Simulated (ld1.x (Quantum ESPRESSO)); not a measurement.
# An ultrasoft potential for arsenic, from input to tests, part 2 of 2

Aim: build the potential from the settings below, then test how well it stands in for the atom: other configurations, scattering, ghost states and the plane-wave cutoff that it needs.

ld1.x (Quantum ESPRESSO) 7.5; PBEsol, scalar-relativistic. The steps go on from the part before.

## (3) Transferability test

File As.test.in:

```
 &input
   title='As', zed=33., rel=1, dft='PBESOL', iswitch=2,
   config='[Ar] 3d10 4s2 4p1'
 /
 &test
   file_pseudo='As.UPF', nconf=8,
   configts(1)='3s2 3p6 3d10 4s2 4p1',
   configts(2)='3s2 3p6 3d10 4s2 4p3',
   configts(3)='3s2 3p6 3d10 4s2 4p2',
   configts(4)='3s2 3p6 3d10 4s2 4p0',
   configts(5)='3s2 3p6 3d9 4s2 4p4',
   configts(6)='3s2 3p6 3d10 4s1 4p4',
   configts(7)='3s1 3p6 3d10 4s2 4p3',
   configts(8)='3s2 3p6 3d10 4s0 4p5'
 /
```

On the command line:

```sh
$ ld1.x < As.test.in > As.test.out
```

As.test.out, the pseudopotential blocks, each with the warnings that came before it:

```text
     ---------------------- Testing the pseudopotential ----------------------

     As
     scalar relativistic calculation

     atomic number is 33.00   valence charge is 23.00
     dft =PBESOL   lsd =0 sic =0 latt =0  beta=0.20 tr2=1.0E-14
     mesh =1209 r(mesh) =  99.83237 xmin = -7.00 dx = 0.01250

     n l     nl             e AE (Ry)        e PS (Ry)    De AE-PS (Ry)
     1 0     3S   1( 2.00)      -15.52944      -15.52908       -0.00036
     2 1     3P   1( 6.00)      -11.38086      -11.38054       -0.00032
     3 2     3D   1(10.00)       -4.55372       -4.55343       -0.00030
     2 0     4S   1( 2.00)       -2.46148       -2.46139       -0.00009
     3 1     4P   1( 1.00)       -1.66813       -1.66803       -0.00010

     eps = 6.8E-15  iter =  7

     Etot =   -4516.423421 Ry,   -2258.211711 Ha,  -61449.071082 eV
     Etotps =  -666.409180 Ry,    -333.204590 Ha,   -9066.958804 eV

     Ekin =     365.121204 Ry,     182.560602 Ha,    4967.727048 eV
     Encl =   -1318.607031 Ry,    -659.303516 Ha,  -17940.562618 eV
     Ehrt =     525.752485 Ry,     262.876243 Ha,    7153.226973 eV
     Ecxc =     -58.404531 Ry,     -29.202265 Ha,    -794.634121 eV
     (Ecc =      -4.002458 Ry,      -2.001229 Ha,     -54.456214 eV)
     Epseu=    -180.271307 Ry,     -90.135654 Ha,   -2452.716086 eV

     ---------------------- End of pseudopotential test ----------------------

     ---------------------- Testing the pseudopotential ----------------------

     As
     scalar relativistic calculation

     atomic number is 33.00   valence charge is 23.00
     dft =PBESOL   lsd =0 sic =0 latt =0  beta=0.20 tr2=1.0E-14
     mesh =1209 r(mesh) =  99.83237 xmin = -7.00 dx = 0.01250

     n l     nl             e AE (Ry)        e PS (Ry)    De AE-PS (Ry)
     1 0     3S   1( 2.00)      -13.95782      -13.95776       -0.00006
     2 1     3P   1( 6.00)       -9.80962       -9.80969        0.00008
     3 2     3D   1(10.00)       -2.98719       -2.98698       -0.00020
     2 0     4S   1( 2.00)       -1.06594       -1.06591       -0.00003
     3 1     4P   1( 3.00)       -0.38192       -0.38189       -0.00004

     eps = 8.4E-15  iter =  6

     Etot =   -4518.415180 Ry,   -2259.207590 Ha,  -61476.170341 eV
     Etotps =  -668.401098 Ry,    -334.200549 Ha,   -9094.060224 eV
     dEtot_ae =      -1.991759 Ry
     dEtot_ps =      -1.991918 Ry,   Delta E=       0.000159 Ry

     Ekin =     366.789475 Ry,     183.394737 Ha,    4990.425031 eV
     Encl =   -1354.754956 Ry,    -677.377478 Ha,  -18432.380183 eV
     Ehrt =     559.643824 Ry,     279.821912 Ha,    7614.342133 eV
     Ecxc =     -59.517418 Ry,     -29.758709 Ha,    -809.775722 eV
     (Ecc =      -4.002458 Ry,      -2.001229 Ha,     -54.456214 eV)
     Epseu=    -180.562024 Ry,     -90.281012 Ha,   -2456.671482 eV

     ---------------------- End of pseudopotential test ----------------------

     ---------------------- Testing the pseudopotential ----------------------

     As
     scalar relativistic calculation

     atomic number is 33.00   valence charge is 23.00
     dft =PBESOL   lsd =0 sic =0 latt =0  beta=0.20 tr2=1.0E-14
     mesh =1209 r(mesh) =  99.83237 xmin = -7.00 dx = 0.01250

     n l     nl             e AE (Ry)        e PS (Ry)    De AE-PS (Ry)
     1 0     3S   1( 2.00)      -14.67702      -14.67686       -0.00016
     2 1     3P   1( 6.00)      -10.52874      -10.52868       -0.00005
     3 2     3D   1(10.00)       -3.70484       -3.70459       -0.00024
     2 0     4S   1( 2.00)       -1.71853       -1.71848       -0.00006
     3 1     4P   1( 2.00)       -0.98166       -0.98160       -0.00006

     eps = 4.4E-15  iter =  6

     Etot =   -4517.742078 Ry,   -2258.871039 Ha,  -61467.012316 eV
     Etotps =  -667.727948 Ry,    -333.863974 Ha,   -9084.901552 eV
     dEtot_ae =      -1.318656 Ry
     dEtot_ps =      -1.318768 Ry,   Delta E=       0.000111 Ry

     Ekin =     366.267295 Ry,     183.133648 Ha,    4983.320419 eV
     Encl =   -1338.214815 Ry,    -669.107407 Ha,  -18207.340105 eV
     Ehrt =     543.757394 Ry,     271.878697 Ha,    7398.196232 eV
     Ecxc =     -59.003817 Ry,     -29.501909 Ha,    -802.787833 eV
     (Ecc =      -4.002458 Ry,      -2.001229 Ha,     -54.456214 eV)
     Epseu=    -180.534005 Ry,     -90.267002 Ha,   -2456.290265 eV

     ---------------------- End of pseudopotential test ----------------------

     ---------------------- Testing the pseudopotential ----------------------

     As
     scalar relativistic calculation

     atomic number is 33.00   valence charge is 23.00
     dft =PBESOL   lsd =0 sic =0 latt =0  beta=0.20 tr2=1.0E-14
     mesh =1209 r(mesh) =  99.83237 xmin = -7.00 dx = 0.01250

     n l     nl             e AE (Ry)        e PS (Ry)    De AE-PS (Ry)
     1 0     3S   1( 2.00)      -16.48991      -16.48920       -0.00071
     2 1     3P   1( 6.00)      -12.34076      -12.33998       -0.00078
     3 2     3D   1(10.00)       -5.50826       -5.50788       -0.00038
     2 0     4S   1( 2.00)       -3.26783       -3.26769       -0.00014
     3 1     4P   1( 0.00)       -2.41608       -2.41591       -0.00018

     eps = 5.2E-15  iter = 10

     Etot =   -4514.385827 Ry,   -2257.192914 Ha,  -61421.348207 eV
     Etotps =  -664.371425 Ry,    -332.185712 Ha,   -9039.233728 eV
     dEtot_ae =       2.037594 Ry
     dEtot_ps =       2.037756 Ry,   Delta E=      -0.000162 Ry

     Ekin =     363.225260 Ry,     181.612630 Ha,    4941.931418 eV
     Encl =   -1296.508301 Ry,    -648.254151 Ha,  -17639.894078 eV
     Ehrt =     506.340722 Ry,     253.170361 Ha,    6889.116478 eV
     Ecxc =     -57.762385 Ry,     -28.881192 Ha,    -785.897282 eV
     (Ecc =      -4.002458 Ry,      -2.001229 Ha,     -54.456214 eV)
     Epseu=    -179.666721 Ry,     -89.833360 Ha,   -2444.490264 eV

     ---------------------- End of pseudopotential test ----------------------

     Warning: n=3, l=2 expected 0 nodes, found 1
     ---------------------- Testing the pseudopotential ----------------------

     As
     scalar relativistic calculation

     atomic number is 33.00   valence charge is 23.00
     dft =PBESOL   lsd =0 sic =0 latt =0  beta=0.20 tr2=1.0E-14
     mesh =1209 r(mesh) =  99.83237 xmin = -7.00 dx = 0.01250

     n l     nl             e AE (Ry)        e PS (Ry)    De AE-PS (Ry)
     1 0     3S   1( 2.00)      -14.79440      -14.78977       -0.00463
     2 1     3P   1( 6.00)      -10.62872      -10.62403       -0.00469
     3 2     3D   1( 9.00)       -3.77197       -3.77174       -0.00022
     2 0     4S   1( 2.00)       -1.23146       -1.23132       -0.00014
     3 1     4P   1( 4.00)       -0.47492       -0.47483       -0.00008

     eps = 6.2E-15  iter = 15

     Etot =   -4515.468225 Ry,   -2257.734112 Ha,  -61436.074973 eV
     Etotps =  -665.453625 Ry,    -332.726813 Ha,   -9053.957811 eV
     dEtot_ae =       0.955196 Ry
     dEtot_ps =       0.955555 Ry,   Delta E=      -0.000359 Ry

     Ekin =     363.268649 Ry,     181.634324 Ha,    4942.521759 eV
     Encl =   -1334.035296 Ry,    -667.017648 Ha,  -18150.474849 eV
     Ehrt =     544.623486 Ry,     272.311743 Ha,    7409.980016 eV
     Ecxc =     -58.317299 Ry,     -29.158650 Ha,    -793.447281 eV
     (Ecc =      -4.002458 Ry,      -2.001229 Ha,     -54.456214 eV)
     Epseu=    -180.993165 Ry,     -90.496582 Ha,   -2462.537456 eV

     ---------------------- End of pseudopotential test ----------------------

     ---------------------- Testing the pseudopotential ----------------------

     As
     scalar relativistic calculation

     atomic number is 33.00   valence charge is 23.00
     dft =PBESOL   lsd =0 sic =0 latt =0  beta=0.20 tr2=1.0E-14
     mesh =1209 r(mesh) =  99.83237 xmin = -7.00 dx = 0.01250

     n l     nl             e AE (Ry)        e PS (Ry)    De AE-PS (Ry)
     1 0     3S   1( 2.00)      -14.08289      -14.08299        0.00009
     2 1     3P   1( 6.00)       -9.93414       -9.93441        0.00027
     3 2     3D   1(10.00)       -3.10854       -3.10822       -0.00032
     2 0     4S   1( 1.00)       -1.13045       -1.13042       -0.00003
     3 1     4P   1( 4.00)       -0.42923       -0.42919       -0.00004

     eps = 5.4E-15  iter =  9

     Etot =   -4517.722472 Ry,   -2258.861236 Ha,  -61466.745572 eV
     Etotps =  -667.708335 Ry,    -333.854167 Ha,   -9084.634695 eV
     dEtot_ae =      -1.299051 Ry
     dEtot_ps =      -1.299154 Ry,   Delta E=       0.000103 Ry

     Ekin =     366.028382 Ry,     183.014191 Ha,    4980.069837 eV
     Encl =   -1351.870707 Ry,    -675.935354 Ha,  -18393.137983 eV
     Ehrt =     557.132718 Ry,     278.566359 Ha,    7580.176785 eV
     Ecxc =     -59.412655 Ry,     -29.706327 Ha,    -808.350347 eV
     (Ecc =      -4.002458 Ry,      -2.001229 Ha,     -54.456214 eV)
     Epseu=    -179.586072 Ry,     -89.793036 Ha,   -2443.392987 eV

     ---------------------- End of pseudopotential test ----------------------

     ---------------------- Testing the pseudopotential ----------------------

     As
     scalar relativistic calculation

     atomic number is 33.00   valence charge is 23.00
     dft =PBESOL   lsd =0 sic =0 latt =0  beta=0.20 tr2=1.0E-14
     mesh =1209 r(mesh) =  99.83237 xmin = -7.00 dx = 0.01250

     n l     nl             e AE (Ry)        e PS (Ry)    De AE-PS (Ry)
     1 0     3S   1( 1.00)      -15.61669      -15.61699        0.00030
     2 1     3P   1( 6.00)      -11.45101      -11.45111        0.00009
     3 2     3D   1(10.00)       -4.57780       -4.57251       -0.00529  !
     2 0     4S   1( 2.00)       -1.92907       -1.92901       -0.00006
     3 1     4P   1( 3.00)       -1.12153       -1.12126       -0.00027

     eps = 3.0E-15  iter =  9

     Etot =   -4503.651052 Ry,   -2251.825526 Ha,  -61275.294148 eV
     Etotps =  -653.632687 Ry,    -326.816343 Ha,   -8893.125749 eV
     dEtot_ae =      12.772369 Ry
     dEtot_ps =      12.776494 Ry,   Delta E=      -0.004125 Ry

     Ekin =     380.150686 Ry,     190.075343 Ha,    5172.213576 eV
     Encl =   -1314.736034 Ry,    -657.368017 Ha,  -17887.895017 eV
     Ehrt =     526.903495 Ry,     263.451747 Ha,    7168.887256 eV
     Ecxc =     -57.632522 Ry,     -28.816261 Ha,    -784.130402 eV
     (Ecc =      -4.002458 Ry,      -2.001229 Ha,     -54.456214 eV)
     Epseu=    -188.318312 Ry,     -94.159156 Ha,   -2562.201162 eV

     ---------------------- End of pseudopotential test ----------------------

     ---------------------- Testing the pseudopotential ----------------------

     As
     scalar relativistic calculation

     atomic number is 33.00   valence charge is 23.00
     dft =PBESOL   lsd =0 sic =0 latt =0  beta=0.20 tr2=1.0E-14
     mesh =1209 r(mesh) =  99.83237 xmin = -7.00 dx = 0.01250

     n l     nl             e AE (Ry)        e PS (Ry)    De AE-PS (Ry)
     1 0     3S   1( 2.00)      -14.20137      -14.20164        0.00027
     2 1     3P   1( 6.00)      -10.05203      -10.05252        0.00049
     3 2     3D   1(10.00)       -3.22326       -3.22282       -0.00043
     2 0     4S   1( 0.00)       -1.18971       -1.18969       -0.00002
     3 1     4P   1( 5.00)       -0.47281       -0.47278       -0.00004

     eps = 5.7E-15  iter =  9

     Etot =   -4517.013348 Ry,   -2258.506674 Ha,  -61457.097448 eV
     Etotps =  -666.999163 Ry,    -333.499581 Ha,   -9074.985923 eV
     dEtot_ae =      -0.589927 Ry
     dEtot_ps =      -0.589982 Ry,   Delta E=       0.000055 Ry

     Ekin =     365.236528 Ry,     182.618264 Ha,    4969.296114 eV
     Encl =   -1349.136050 Ry,    -674.568025 Ha,  -18355.931078 eV
     Ehrt =     554.780546 Ry,     277.390273 Ha,    7548.173855 eV
     Ecxc =     -59.320439 Ry,     -29.660220 Ha,    -807.095691 eV
     (Ecc =      -4.002458 Ry,      -2.001229 Ha,     -54.456214 eV)
     Epseu=    -178.559747 Ry,     -89.279874 Ha,   -2429.429122 eV

     ---------------------- End of pseudopotential test ----------------------
```

Excitation and ionisation energies from 3s2 3p6 3d10 4s2 4p1, with the error of the potential. A star marks tests that logged a warning.

```csv
valence configuration,charge,ΔE all-electron (eV),error AE − PS (meV)
3s2 3p6 3d10 4s2 4p3,0,-27.099,+2.2
3s2 3p6 3d10 4s2 4p2,+1,-17.941,+1.5
3s2 3p6 3d10 4s2 4p0,+3,27.723,-2.2
3s2 3p6 3d9 4s2 4p4 *,0,12.996,-4.9
3s2 3p6 3d10 4s1 4p4,0,-17.674,+1.4
3s1 3p6 3d10 4s2 4p3,+1,173.777,-56
3s2 3p6 3d10 4s0 4p5,0,-8.026,+0.7
```

## (4) Logarithmic derivatives

Taken from the files of the generation run. The phase is arctan(r·u′/u) with u = r·R, unwrapped, with energies in Ry. A pole is an energy at which the radial function vanishes at the test radius. The pseudo phase is shifted by a multiple of π to meet the all-electron one at the reference energy. Levels narrower than the energy grid can be missing from the poles. The last column is the largest difference on the grid between −1 and +1 Ry.

| channel | radius (bohr) | reference (Ry) | poles AE | poles PS | window around the reference with phases within 0.05 rad (Ry) | largest difference near zero (rad) |
| --- | --- | --- | --- | --- | --- | --- |
| s | 1.10 | -2.46 | -14.28 | -14.29 | the whole range | 0.003 |
| p | 1.10 | -1.67 | -9.87 | -9.87 | the whole range | 0.000 |
| d | 1.10 | -4.55 | -2.71 | -2.72 | the whole range | 0.003 |

Phases (rad) along the scan:

| E (Ry) | d AE | d PS | p AE | p PS |
| --- | --- | --- | --- | --- |
| -18.00 | 1.335 | 1.335 | 1.263 | 1.262 |
| -17.04 | 1.327 | 1.327 | 1.235 | 1.235 |
| -16.08 | 1.317 | 1.317 | 1.195 | 1.195 |
| -15.12 | 1.306 | 1.306 | 1.132 | 1.132 |
| -14.16 | 1.293 | 1.293 | 1.012 | 1.011 |
| -13.20 | 1.278 | 1.277 | 0.695 | 0.694 |
| -12.24 | 1.259 | 1.259 | -0.418 | -0.418 |
| -11.28 | 1.236 | 1.235 | -1.274 | -1.274 |
| -10.32 | 1.205 | 1.205 | -1.514 | -1.514 |
| -9.36 | 1.163 | 1.162 | -1.618 | -1.618 |
| -8.40 | 1.099 | 1.098 | -1.679 | -1.679 |
| -7.44 | 0.988 | 0.986 | -1.722 | -1.722 |
| -6.48 | 0.741 | 0.740 | -1.757 | -1.757 |
| -5.52 | 0.004 | 0.002 | -1.788 | -1.788 |
| -4.56 | -1.038 | -1.038 | -1.818 | -1.818 |
| -3.60 | -1.423 | -1.424 | -1.849 | -1.849 |
| -2.64 | -1.580 | -1.580 | -1.881 | -1.881 |
| -1.68 | -1.668 | -1.669 | -1.919 | -1.919 |
| -0.72 | -1.730 | -1.732 | -1.962 | -1.962 |
| 0.24 | -1.781 | -1.784 | -2.014 | -2.014 |
| 1.20 | -1.829 | -1.832 | -2.081 | -2.081 |
| 2.16 | -1.878 | -1.883 | -2.167 | -2.168 |
| 3.12 | -1.932 | -1.939 | -2.286 | -2.287 |
| 4.08 | -1.997 | -2.007 | -2.454 | -2.456 |

## (5) Cutoff and ghost test in a Bessel basis

This step uses the generator's waves and projectors in a separate script. Basis: spherical Bessel functions vanishing at 20 bohr, q² up to the cutoff; potential fixed at the reference.

All-electron valence levels (Ry): 3s -15.5294, 4s -2.4615, 3p -11.3809, 4p -1.6681, 3d -4.5537. The lowest levels of each channel (Ry) by cutoff; the last column sums, over occupied levels, occupation times the distance from the level at 400 Ry. A positive value at high cutoff is not a bound level.

| cutoff (Ry) | s #1 | s #2 | p #1 | p #2 | d #1 | f #1 | Σ f·Δε (mRy) |
| --- | --- | --- | --- | --- | --- | --- | --- |
| 8 | -11.7717 | -1.7203 | -4.0558 | -0.8842 | -0.8750 | -0.2960 | 90501.0 |
| 18 | -14.6750 | -2.1517 | -7.6967 | -1.2357 | -1.0593 | -0.2968 | 59792.0 |
| 35 | -15.4361 | -2.3350 | -10.5043 | -1.4868 | -1.3059 | -0.2969 | 38340.2 |
| 55 | -15.5261 | -2.4139 | -11.1992 | -1.5739 | -1.6682 | -0.2969 | 30123.6 |
| 90 | -15.5288 | -2.4590 | -11.3735 | -1.6316 | -2.4768 | -0.2969 | 20838.7 |
| 140 | -15.5294 | -2.4612 | -11.3796 | -1.6661 | -3.7212 | -0.2969 | 8317.7 |
| 230 | -15.5295 | -2.4615 | -11.3808 | -1.6680 | -4.5002 | -0.2969 | 517.9 |
| 400 | -15.5295 | -2.4615 | -11.3809 | -1.6682 | -4.5519 | -0.2969 | 0.0 |

The sum stays within 10 mRy only somewhere over 300 Ry and within 1 mRy only somewhere over 300 Ry. The sum leaves out empty levels, which can need more. Ghost test: no level below the all-electron spectrum of its channel (s, p, d, f tested).

## (6) Outcome

The summary covers parts 1 to 2.

| quantity | value |
| --- | --- |
| cutoffs for 10 and 1 mRy, occupied levels | over 300 Ry and over 300 Ry |
| bound ghosts | none found |
| largest test error (AE − PS) | -56 meV, for 3s1 3p6 3d10 4s2 4p3 |
| largest phase difference near zero energy, channels read | 0.003 rad |
| lowest eigenvalue of the overlap (Bessel basis) | 0.115 (s) |
| density cutoff estimated by the generator | 1408 Ry |

**Reading.** The worst unpolarised test, 3s1 3p6 3d10 4s2 4p3, is off by 56 meV on 173.8 eV; by total energies transferability rates as fair. That test lies far up in energy; among those under 40 eV, nearer to bonding, the largest error is 4.9 meV. By its cutoff, over 300 Ry for the looser tolerance, it is very hard. The slowest occupied level is 3d: taken alone it needs over 300 Ry to come within 1 mRy, against 160 Ry for 4p. The Bessel-basis test finds no level below the valence levels. Near zero energy the phases of the channels with partial waves agree within 0.003 rad. These are tests on the free atom; a crystal test is still owed.

Timing: the calculation behind this took 3.4 s (wall time) on one thread (processor not recorded).
